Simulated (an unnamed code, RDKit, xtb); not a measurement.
# C4H8BFO: which of the isomers drawn lies lowest?, part 2 of 2

A sample of isomers of C4H8BFO is drawn. Aim: find which of them has the lowest free energy at 298.15 K, then its properties. The sample is small against all isomers, and the most stable one of this formula need not be in it.

xtb, the unnamed code and PySCF; isolated molecules. Earlier steps stand in the parts before.

**10. c906a at MP2/def2-TZVPP**

Contents of input.yaml:

```yaml
crystal:
  periodic: [false, false, false]
  atoms:
    - {symbol: C, position_ang: [0.930806, -1.215166, 0.131146]}
    - {symbol: C, position_ang: [1.006586, -0.017504, 1.079020]}
    - {symbol: C, position_ang: [-0.354840, 0.227163, 1.718221]}
    - {symbol: C, position_ang: [-0.813003, -0.979318, 2.516849]}
    - {symbol: B, position_ang: [0.013177, -2.354305, 0.706594]}
    - {symbol: F, position_ang: [-0.040800, -3.551001, 0.121152]}
    - {symbol: O, position_ang: [-0.783126, -2.187760, 1.780238]}
    - {symbol: H, position_ang: [0.486280, -0.915284, -0.836856]}
    - {symbol: H, position_ang: [1.925525, -1.615156, -0.124303]}
    - {symbol: H, position_ang: [1.743445, -0.219048, 1.876828]}
    - {symbol: H, position_ang: [1.359377, 0.888483, 0.560821]}
    - {symbol: H, position_ang: [-0.334523, 1.101569, 2.388632]}
    - {symbol: H, position_ang: [-1.099061, 0.449524, 0.932466]}
    - {symbol: H, position_ang: [-1.844946, -0.843549, 2.876379]}
    - {symbol: H, position_ang: [-0.174777, -1.106758, 3.409596]}
basis:
  gaussian:
    orbitals: def2-TZVPP
correlation:
  method: mp2
  frozen_orbitals: {B: 1, F: 1, C: 1, H: 0, O: 1}
```

Command:

```sh
$ dft run input.yaml --threads 4 --pin off --max-ram 7830MiB --events-out events.jsonl --progress --plain --runs-dir runs
```

What it wrote:

```text
Warning: RAYON_NUM_THREADS=4 ignored (pool sized by the plan → 4); use --threads N
Functional definition: HF
  name "HF"
  exchange = exact_x
  correlation = 0
1985 factors; integrals over basis functions are off by at most 9.7e-4 eV
mean field evaluation 1: about -9665.3124 eV, gradient 4.6e1 eV
mean field evaluation 2: about -9665.6138 eV, gradient 4.7e1 eV
mean field evaluation 4: about -9670.5393 eV, gradient 4.9e0 eV
mean field evaluation 8: about -9670.6143 eV, gradient 3.4e-1 eV
mean field -9670.61463551 eV, -355.3885328769 hartree, gradient 1.4e-6 eV, S^2 0.000000; 0 other end points of the search recorded, 0 dependent functions left out
7 core orbitals not correlated: weight in the atoms' cores, before any rotation towards them, 1.000 or more for the frozen orbitals, at most 0.000 for the correlated occupied ones
reference -9670.61463551 eV, -355.3885328769 hartree; 20, 20 occupied and 302, 302 virtual orbitals, 1985 factors
second order -34.10205763 eV of doubles, -0.00000000 eV of singles
Total energy: -9704.71669314 eV, -356.6417603795 hartree
```

Run time: 8.1 s. Hardware: 4 threads of Arm Neoverse V1, shared host; peak memory 1.2 GiB.

**11. c777c at CCSD(T)/def2-SVP**

Contents of input.yaml:

```yaml
crystal:
  periodic: [false, false, false]
  atoms:
    - {symbol: C, position_ang: [2.781693, -2.185136, -1.740166]}
    - {symbol: C, position_ang: [1.783176, -1.881586, -0.909804]}
    - {symbol: C, position_ang: [0.425412, -1.409369, -1.328324]}
    - {symbol: C, position_ang: [0.099972, -0.003763, -0.815517]}
    - {symbol: B, position_ang: [-0.014223, 0.154725, 0.738572]}
    - {symbol: F, position_ang: [-0.062668, 1.379398, 1.284642]}
    - {symbol: O, position_ang: [-0.097470, -0.911995, 1.563181]}
    - {symbol: H, position_ang: [2.661497, -2.115896, -2.826798]}
    - {symbol: H, position_ang: [3.754101, -2.519921, -1.368999]}
    - {symbol: H, position_ang: [1.944151, -1.965684, 0.172588]}
    - {symbol: H, position_ang: [0.351127, -1.441666, -2.427538]}
    - {symbol: H, position_ang: [-0.330776, -2.113808, -0.938744]}
    - {symbol: H, position_ang: [0.835999, 0.728113, -1.191290]}
    - {symbol: H, position_ang: [-0.869217, 0.335795, -1.228053]}
    - {symbol: H, position_ang: [-0.189013, -0.656742, 2.488713]}
basis:
  gaussian:
    orbitals: def2-SVP
correlation:
  method: ccsd_t
  frozen_orbitals: {B: 1, F: 1, C: 1, H: 0, O: 1}
```

Command:

```sh
$ dft run input.yaml --threads 4 --pin off --max-ram 7830MiB --events-out events.jsonl --progress --plain --runs-dir runs
```

What it wrote, cut to the lines that bear on the results:

```text
Warning: RAYON_NUM_THREADS=4 ignored (pool sized by the plan → 4); use --threads N
[... 2 set-up lines as earlier in the session ...]
[...]
1399 factors; integrals over basis functions are off by at most 1.3e-3 eV
[...]
mean field -9658.95769200 eV, -354.9601481043 hartree, gradient 1.8e-6 eV, S^2 0.000000; 0 other end points of the search recorded, 0 dependent functions left out
7 core orbitals not correlated: weight in the atoms' cores, before any rotation towards them, 1.000 or more for the frozen orbitals, at most 0.000 for the correlated occupied ones
reference -9658.95769200 eV, -354.9601481043 hartree; 20, 20 occupied and 111, 111 virtual orbitals, 1399 factors
second order -27.19847309 eV of doubles, -0.00000000 eV of singles
cycle   1  -27.98893153 eV  change   -7.9e-1 eV  update   1.1e-1
[...]
cycle   8  -28.80856819 eV  change    3.5e-5 eV  update   4.1e-5
perturbative correction -0.82050517 eV, -0.0301530088 hartree
Total energy: -9688.58676536 eV, -356.0489964672 hartree
```

It took 27 s on 4 threads of Arm Neoverse V1, shared host; peak memory 1.2 GiB.

**12. The ranking**

Energies in kcal/mol from c906a; G adds the thermal terms to the CCSD(T)/def2-SVP + MP2/def2-TZVPP - MP2/def2-SVP energy. The columns left of the relaxed level are at the tight-binding geometries.

| label | SMILES | spin | GFN2-xTB | HF/STO-3G | r2SCAN-D4/def2-SVP | PBE0-D3(BJ)/def2-SVP | HF/def2-SVP | MP2/def2-SVP | CCSD(T)/def2-SVP + MP2/def2-TZVPP - MP2/def2-SVP | G | share at equilibrium | T1 |
| --- | --- | --- | --- | --- | --- | --- | --- | --- | --- | --- | --- | --- |
| c906a | FB1CCCCO1 | singlet | 0.0 | 0.0 | 0.0 | 0.0 | 0.0 | 0.0 | 0.0 | 0.0 | 100.0 % | 0.011 |
| c777c | C=CCCB(O)F | singlet | 25.8 | 53.3 | 15.8 | 16.9 | 11.0 | 12.3 | 9.4 | 4.9 | < 0.1 % | 0.012 |
| c332d | COB(F)C1CC1 | singlet | 23.8 | 44.4 | 26.2 | 27.1 | 24.5 | 25.4 | 25.5 | 21.8 | < 0.1 % | 0.011 |

Lowest found: c906a, `FB1CCCCO1`, a singlet. Bond lengths: C1–C2 1.529 Å, C2–C3 1.524 Å, C3–C4 1.518 Å, C1–B5 1.572 Å, B5–F6 1.333 Å, C4–O7 1.416 Å, B5–O7 1.347 Å, C1–H8 1.107 Å, C1–H9 1.102 Å, C2–H10 1.105 Å, C2–H11 1.102 Å, C3–H12 1.102 Å, C3–H13 1.105 Å, C4–H14 1.101 Å, C4–H15 1.105 Å. Some angles: C1–C2–C3 110.0°, C2–C1–B5 111.7°, C2–C3–C4 111.3°, C3–C4–O7 113.5°, C1–B5–F6 120.9°, C1–B5–O7 123.2°, F6–B5–O7 115.9°, C4–O7–B5 122.2°, C1–C2–H10 109.7°, C1–C2–H11 111.6°.

```xyz
15

C     0.9308   -1.2152    0.1311
C     1.0066   -0.0175    1.0790
C    -0.3548    0.2272    1.7182
C    -0.8130   -0.9793    2.5168
B     0.0132   -2.3543    0.7066
F    -0.0408   -3.5510    0.1212
O    -0.7831   -2.1878    1.7802
H     0.4863   -0.9153   -0.8369
H     1.9255   -1.6152   -0.1243
H     1.7434   -0.2190    1.8768
H     1.3594    0.8885    0.5608
H    -0.3345    1.1016    2.3886
H    -1.0991    0.4495    0.9325
H    -1.8449   -0.8435    2.8764
H    -0.1748   -1.1068    3.4096
```

**13. Results**

What follows sums up all 2 parts.

```
                                 quantity                                                                    value
                   lowest structure found                                                       FB1CCCCO1, singlet
                            next finalist                            C=CCCB(O)F, singlet, 4.9 kcal/mol higher in G
share at equilibrium, among the finalists                                                                  100.0 %
                                   funnel  28 starts, 22 minima at GFN2-xTB, 7 screening runs, 3 relaxed, 3 ranked
```

In words: The search ends on `FB1CCCCO1`. Among the finalists first place is clear (4.9 kcal/mol); structures outside the list aren't covered. GFN2-xTB, HF/STO-3G, r2SCAN-D4/def2-SVP, PBE0-D3(BJ)/def2-SVP, HF/def2-SVP and MP2/def2-SVP already put its bonding pattern lowest among the structures in one piece. One minimum inside the window was never screened. Lowest found is not proven lowest: the search is finite, and each finalist counts with one conformer. Only 10 drawn patterns were tried, so whole families of isomers are missing, and the result ranks this sample alone. The lowest isomer need not be the one that is made and kept in a bottle, which depends on barriers.
